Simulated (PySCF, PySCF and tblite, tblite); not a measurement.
# C14H10F2O2S: conformers and averaged spectra, part 2 of 4

PySCF and tblite. Atoms count from 0. The steps go on from the part before.

### 7 Shieldings, conformer 2: B97-2/6-31G*

Job settings and geometry (Å):

```
{"job": {"xc": "B97-2", "basis": "6-31G*", "kind": "nmr", "pop": false}, "charge": 0, "multiplicity": 1}
C     -6.027584    -0.150527     0.228255
C     -4.654733     0.230781     0.645097
C     -4.203559     1.044200     1.648490
C     -2.796474     1.033284     1.571780
C     -2.479790     0.207276     0.518494
C     -1.209396    -0.171013    -0.014412
S      0.266433     0.429644     0.676275
C      1.246074    -0.440918    -0.465066
C      2.670714    -0.363688    -0.432403
C      3.633377    -0.953108    -1.218666
C      4.872268    -0.507425    -0.713878
C      4.592758     0.318670     0.339250
C      5.477589     1.080225     1.256527
O      3.258862     0.408790     0.513686
C      0.444802    -1.152910    -1.326407
F      0.926863    -1.920272    -2.315379
C     -0.931636    -1.002833    -1.075232
F     -1.872035    -1.615411    -1.804592
O     -3.613278    -0.277380    -0.040831
H     -6.154196    -1.230681     0.288801
H     -6.205538     0.147020    -0.804350
H     -6.755800     0.332900     0.872047
H     -4.804468     1.582686     2.352197
H     -2.101423     1.554758     2.197335
H      3.466228    -1.613918    -2.043462
H      5.843411    -0.765596    -1.083396
H      5.262271     2.146058     1.191689
H      6.516382     0.908071     0.992781
H      5.311969     0.769268     2.287268
```

Log:

```text
coarse grid: 27376 points
cycle   1  E = -1287.4671334121  dE =  4.072e+00  |g| = 9.174e-01  |ddm| = 6.069e+00
cycle   2  E = -1287.2844444448  dE =  1.827e-01  |g| = 1.347e+00  |ddm| = 1.990e+00
cycle   3  E = -1287.6290111519  dE = -3.446e-01  |g| = 1.892e-01  |ddm| = 1.376e+00
cycle   4  E = -1287.6367253084  dE = -7.714e-03  |g| = 7.242e-02  |ddm| = 2.896e-01
cycle   5  E = -1287.6379324608  dE = -1.207e-03  |g| = 2.474e-02  |ddm| = 9.937e-02
cycle   6  E = -1287.6380729952  dE = -1.405e-04  |g| = 7.526e-03  |ddm| = 3.048e-02
cycle   7  E = -1287.6380859198  dE = -1.292e-05  |g| = 2.603e-03  |ddm| = 9.678e-03
cycle   8  E = -1287.6380874321  dE = -1.512e-06  |g| = 7.465e-04  |ddm| = 3.037e-03
final grid: 268008 points
cycle   9  E = -1287.4863345638  dE = -7.901e-05  |g| = 8.427e-03  |ddm| = 4.479e-02
cycle  10  E = -1287.4863087390  dE =  2.582e-05  |g| = 1.411e-02  |ddm| = 1.832e-02
cycle  11  E = -1287.4863482936  dE = -3.955e-05  |g| = 1.611e-03  |ddm| = 1.262e-02
cycle  12  E = -1287.4863489472  dE = -6.536e-07  |g| = 3.268e-04  |ddm| = 1.984e-03
cycle  13  E = -1287.4863489684  dE = -2.118e-08  |g| = 1.394e-04  |ddm| = 4.084e-04
cycle  14  E = -1287.4863489722  dE = -3.749e-09  |g| = 5.926e-05  |ddm| = 1.816e-04
cycle  15  E = -1287.4863489731  dE = -8.990e-10  |g| = 1.789e-05  |ddm| = 8.499e-05
converged SCF energy = -1287.4863489731

GIAO shielding tensors (ppm)
atom      isotropic    diamagn.    paramagn.     s11        s22        s33       span
  0 C      179.476     248.693     -69.218    170.373    171.271    196.783     26.410
  1 C       52.500     251.259    -198.759    -13.666     62.193    108.974    122.640
  2 C       90.979     261.455    -170.476     22.204     88.542    162.192    139.988
  3 C       93.093     269.081    -175.988     27.970     85.560    165.748    137.779
  4 C       57.472     250.206    -192.734     -0.436     62.658    110.193    110.630
  5 C       85.655     274.438    -188.783     34.704     69.144    153.117    118.413
  6 S      469.134    1067.599    -598.465    338.879    510.187    558.336    219.457
  7 C       87.441     276.049    -188.609     37.735     71.676    152.911    115.177
  8 C       58.447     246.359    -187.912      2.036     61.155    112.151    110.116
  9 C       89.813     268.049    -178.236     27.241     74.973    167.225    139.985
 10 C       89.500     264.211    -174.711     20.020     88.237    160.242    140.221
 11 C       54.035     248.629    -194.595    -10.914     62.307    110.711    121.626
 12 C      179.663     249.771     -70.109    170.512    171.561    196.914     26.402
 13 O       82.309     404.308    -321.999    -16.028     23.216    239.739    255.768
 14 C       61.068     256.108    -195.041     30.049     60.477     92.676     62.627
 15 F      332.019     474.254    -142.235    241.230    320.897    433.932    192.702
 16 C       59.655     256.502    -196.848     27.972     58.380     92.613     64.641
 17 F      330.286     472.349    -142.063    237.135    316.907    436.817    199.682
 18 O       77.140     401.425    -324.285    -37.229     14.523    254.126    291.356
 19 H       30.129      27.483       2.645     25.727     28.840     35.819     10.092
 20 H       30.128      27.692       2.436     25.731     28.830     35.823     10.092
 21 H       30.406      24.044       6.362     25.547     29.911     35.759     10.212
 22 H       26.567      27.787      -1.220     23.752     27.667     28.283      4.531
 23 H       26.246      37.127     -10.880     22.055     26.493     30.191      8.136
 24 H       25.933      34.745      -8.812     21.733     26.261     29.805      8.073
 25 H       26.471      26.768      -0.297     23.728     27.395     28.291      4.563
 26 H       30.159      29.173       0.985     25.716     28.928     35.831     10.116
 27 H       30.397      24.282       6.115     25.503     29.836     35.853     10.350
 28 H       30.159      28.953       1.205     25.715     28.930     35.831     10.116
```

Run time: 4.2 min. Hardware: 1 thread of Intel Xeon Platinum 8259CL at 2.50GHz, shared host; peak memory 1.7 GiB.

In short: HOMO -4.86 eV, LUMO -1.35 eV; dipole 2.06 D.

### 8 Single-point energy, conformer 2: PBE0/def2-SVP

Changed since step 7:

```diff
@@ -1,2 +1,2 @@
-{"job": {"xc": "B97-2", "basis": "6-31G*", "kind": "nmr", "pop": false}, "charge": 0, "multiplicity": 1}
+{"job": {"xc": "PBE0", "basis": "def2-SVP", "kind": "sp"}, "charge": 0, "multiplicity": 1}
 C     -6.027584    -0.150527     0.228255
```

Log:

```text
coarse grid: 27376 points
cycle   1  E = -1285.5813813081  dE =  4.029e+00  |g| = 8.557e-01  |ddm| = 6.900e+00
cycle   2  E = -1285.4409218643  dE =  1.405e-01  |g| = 1.212e+00  |ddm| = 2.164e+00
cycle   3  E = -1285.7259272340  dE = -2.850e-01  |g| = 1.626e-01  |ddm| = 1.436e+00
cycle   4  E = -1285.7311111604  dE = -5.184e-03  |g| = 7.301e-02  |ddm| = 2.974e-01
cycle   5  E = -1285.7323572643  dE = -1.246e-03  |g| = 2.117e-02  |ddm| = 1.095e-01
cycle   6  E = -1285.7324530115  dE = -9.575e-05  |g| = 7.616e-03  |ddm| = 3.006e-02
cycle   7  E = -1285.7324662909  dE = -1.328e-05  |g| = 2.269e-03  |ddm| = 1.025e-02
cycle   8  E = -1285.7324674411  dE = -1.150e-06  |g| = 5.934e-04  |ddm| = 2.888e-03
final grid: 268008 points
cycle   9  E = -1285.9058015318  dE = -4.250e-05  |g| = 1.648e-02  |ddm| = 5.841e-02
cycle  10  E = -1285.9057192920  dE =  8.224e-05  |g| = 2.612e-02  |ddm| = 4.084e-02
cycle  11  E = -1285.9058582226  dE = -1.389e-04  |g| = 2.950e-03  |ddm| = 2.711e-02
cycle  12  E = -1285.9058603471  dE = -2.125e-06  |g| = 4.880e-04  |ddm| = 4.018e-03
cycle  13  E = -1285.9058603940  dE = -4.687e-08  |g| = 1.835e-04  |ddm| = 6.969e-04
cycle  14  E = -1285.9058604015  dE = -7.462e-09  |g| = 5.872e-05  |ddm| = 2.844e-04
cycle  15  E = -1285.9058604022  dE = -7.749e-10  |g| = 2.528e-05  |ddm| = 1.027e-04
converged SCF energy = -1285.9058604022
```

Run time: 1.9 min. Hardware: 1 thread of Intel Xeon Platinum 8259CL at 2.50GHz, shared host; peak memory 1.5 GiB.

This run: HOMO -5.31 eV, LUMO -1.54 eV; dipole 2.28 D.

### 9 Shieldings, conformer 3: B97-2/6-31G*

Job settings and geometry (Å):

```
{"job": {"xc": "B97-2", "basis": "6-31G*", "kind": "nmr", "pop": false}, "charge": 0, "multiplicity": 1}
C     -6.032837     0.635734    -0.489094
C     -4.785608    -0.134671    -0.255584
C     -4.576998    -1.441215     0.093198
C     -3.181187    -1.617519     0.172390
C     -2.626321    -0.397448    -0.136370
C     -1.258188     0.006309    -0.212777
S      0.028337    -1.114965     0.115165
C      1.254862     0.080452    -0.178801
C      2.641957    -0.240983    -0.063590
C      3.260678    -1.424619     0.265001
C      4.644969    -1.163564     0.226577
C      4.783850     0.152709    -0.120529
C      5.987113     0.999486    -0.317600
O      3.572569     0.713782    -0.296968
C      0.670901     1.280312    -0.511999
F      1.365090     2.389096    -0.794199
C     -0.737151     1.238781    -0.530835
F     -1.487708     2.304843    -0.832604
O     -3.606144     0.499856    -0.395291
H     -6.087586     1.482349     0.193992
H     -6.895680    -0.005238    -0.337267
H     -6.049396     1.027781    -1.505187
H     -5.328945    -2.182491     0.269795
H     -2.644425    -2.510193     0.419969
H      2.772030    -2.347804     0.500129
H      5.434926    -1.857243     0.428776
H      6.883579     0.413492    -0.140774
H      5.968623     1.846135     0.367434
H      6.008781     1.394787    -1.332340
```

Log:

```text
coarse grid: 27376 points
cycle   1  E = -1287.4602567419  dE =  4.081e+00  |g| = 9.257e-01  |ddm| = 6.021e+00
cycle   2  E = -1287.2732401660  dE =  1.870e-01  |g| = 1.368e+00  |ddm| = 2.020e+00
cycle   3  E = -1287.6252339348  dE = -3.520e-01  |g| = 1.880e-01  |ddm| = 1.395e+00
cycle   4  E = -1287.6327097332  dE = -7.476e-03  |g| = 7.194e-02  |ddm| = 2.819e-01
cycle   5  E = -1287.6338748818  dE = -1.165e-03  |g| = 2.502e-02  |ddm| = 9.537e-02
cycle   6  E = -1287.6340137197  dE = -1.388e-04  |g| = 7.439e-03  |ddm| = 2.896e-02
cycle   7  E = -1287.6340265172  dE = -1.280e-05  |g| = 2.658e-03  |ddm| = 1.002e-02
cycle   8  E = -1287.6340282441  dE = -1.727e-06  |g| = 7.600e-04  |ddm| = 3.331e-03
final grid: 268008 points
cycle   9  E = -1287.4829762330  dE = -8.649e-05  |g| = 7.957e-03  |ddm| = 5.196e-02
cycle  10  E = -1287.4829591410  dE =  1.709e-05  |g| = 1.227e-02  |ddm| = 1.826e-02
cycle  11  E = -1287.4829888132  dE = -2.967e-05  |g| = 1.323e-03  |ddm| = 1.161e-02
cycle  12  E = -1287.4829892387  dE = -4.255e-07  |g| = 3.596e-04  |ddm| = 1.763e-03
cycle  13  E = -1287.4829892669  dE = -2.817e-08  |g| = 1.631e-04  |ddm| = 5.632e-04
cycle  14  E = -1287.4829892736  dE = -6.687e-09  |g| = 5.581e-05  |ddm| = 2.277e-04
cycle  15  E = -1287.4829892744  dE = -7.772e-10  |g| = 1.222e-05  |ddm| = 6.673e-05
converged SCF energy = -1287.4829892744

GIAO shielding tensors (ppm)
atom      isotropic    diamagn.    paramagn.     s11        s22        s33       span
  0 C      179.484     248.767     -69.283    170.361    171.314    196.776     26.415
  1 C       52.262     250.886    -198.624    -13.887     61.703    108.971    122.859
  2 C       91.015     261.691    -170.676     22.397     88.428    162.218    139.821
  3 C       93.064     269.437    -176.373     27.945     85.514    165.732    137.788
  4 C       57.632     249.457    -191.825     -0.477     62.810    110.562    111.039
  5 C       86.561     274.480    -187.919     32.646     75.407    151.630    118.985
  6 S      472.717    1067.732    -595.015    346.250    496.332    575.568    229.318
  7 C       86.571     274.482    -187.911     32.664     75.399    151.650    118.986
  8 C       57.638     249.464    -191.826     -0.487     62.816    110.585    111.072
  9 C       93.082     269.447    -176.366     27.993     85.515    165.737    137.743
 10 C       91.044     261.700    -170.656     22.476     88.401    162.255    139.780
 11 C       52.275     250.916    -198.641    -13.838     61.678    108.984    122.821
 12 C      179.487     248.792     -69.305    170.348    171.334    196.780     26.432
 13 O       76.743     401.838    -325.095    -37.549     13.686    254.093    291.642
 14 C       59.522     256.571    -197.049     26.729     59.087     92.752     66.023
 15 F      329.330     473.293    -143.962    235.556    315.887    436.547    200.991
 16 C       59.531     256.569    -197.038     26.738     59.091     92.765     66.027
 17 F      329.360     473.272    -143.913    235.578    315.916    436.585    201.006
 18 O       76.820     401.827    -325.008    -37.545     13.800    254.203    291.748
 19 H       30.127      27.977       2.150     25.725     28.858     35.799     10.074
 20 H       30.405      23.859       6.546     25.552     29.889     35.774     10.221
 21 H       30.126      27.549       2.578     25.731     28.843     35.806     10.075
 22 H       26.570      27.402      -0.832     23.762     27.690     28.258      4.496
 23 H       26.297      36.840     -10.542     22.142     26.480     30.270      8.128
 24 H       26.298      36.835     -10.537     22.145     26.484     30.264      8.119
 25 H       26.570      27.401      -0.831     23.761     27.695     28.255      4.495
 26 H       30.407      23.873       6.534     25.557     29.884     35.781     10.224
 27 H       30.126      28.001       2.125     25.725     28.857     35.797     10.073
 28 H       30.126      27.562       2.564     25.728     28.850     35.801     10.073
```

It took 4.1 min on 1 thread of Intel Xeon Platinum 8259CL at 2.50GHz, shared host; peak memory 1.7 GiB.

Key values: HOMO -4.88 eV, LUMO -1.37 eV; dipole 2.06 D.

### 10 Single-point energy, conformer 3: PBE0/def2-SVP

Changed since step 9:

```diff
@@ -1,2 +1,2 @@
-{"job": {"xc": "B97-2", "basis": "6-31G*", "kind": "nmr", "pop": false}, "charge": 0, "multiplicity": 1}
+{"job": {"xc": "PBE0", "basis": "def2-SVP", "kind": "sp"}, "charge": 0, "multiplicity": 1}
 C     -6.032837     0.635734    -0.489094
```

Log:

```text
coarse grid: 27376 points
cycle   1  E = -1285.5753431740  dE =  4.038e+00  |g| = 8.626e-01  |ddm| = 6.836e+00
cycle   2  E = -1285.4331343445  dE =  1.422e-01  |g| = 1.227e+00  |ddm| = 2.206e+00
cycle   3  E = -1285.7219647615  dE = -2.888e-01  |g| = 1.621e-01  |ddm| = 1.457e+00
cycle   4  E = -1285.7270073004  dE = -5.043e-03  |g| = 7.377e-02  |ddm| = 2.918e-01
cycle   5  E = -1285.7282607647  dE = -1.253e-03  |g| = 2.207e-02  |ddm| = 1.078e-01
cycle   6  E = -1285.7283597679  dE = -9.900e-05  |g| = 7.855e-03  |ddm| = 2.936e-02
cycle   7  E = -1285.7283739047  dE = -1.414e-05  |g| = 2.411e-03  |ddm| = 1.107e-02
cycle   8  E = -1285.7283753331  dE = -1.428e-06  |g| = 5.860e-04  |ddm| = 3.232e-03
final grid: 268008 points
cycle   9  E = -1285.9026462321  dE = -4.958e-05  |g| = 1.553e-02  |ddm| = 6.234e-02
cycle  10  E = -1285.9025846521  dE =  6.158e-05  |g| = 2.354e-02  |ddm| = 3.857e-02
cycle  11  E = -1285.9026983304  dE = -1.137e-04  |g| = 2.535e-03  |ddm| = 2.395e-02
cycle  12  E = -1285.9026998340  dE = -1.504e-06  |g| = 4.412e-04  |ddm| = 3.416e-03
cycle  13  E = -1285.9026998735  dE = -3.949e-08  |g| = 2.227e-04  |ddm| = 8.424e-04
cycle  14  E = -1285.9026998862  dE = -1.273e-08  |g| = 5.936e-05  |ddm| = 3.246e-04
cycle  15  E = -1285.9026998871  dE = -8.608e-10  |g| = 1.885e-05  |ddm| = 8.798e-05
converged SCF energy = -1285.9026998871
```

Wall time 2 min (1 thread of Intel Xeon Platinum 8259CL at 2.50GHz, shared host); peak memory 1.5 GiB.

Key values: HOMO -5.32 eV, LUMO -1.56 eV; dipole 2.14 D.

(Continued in part 3 of 4.)
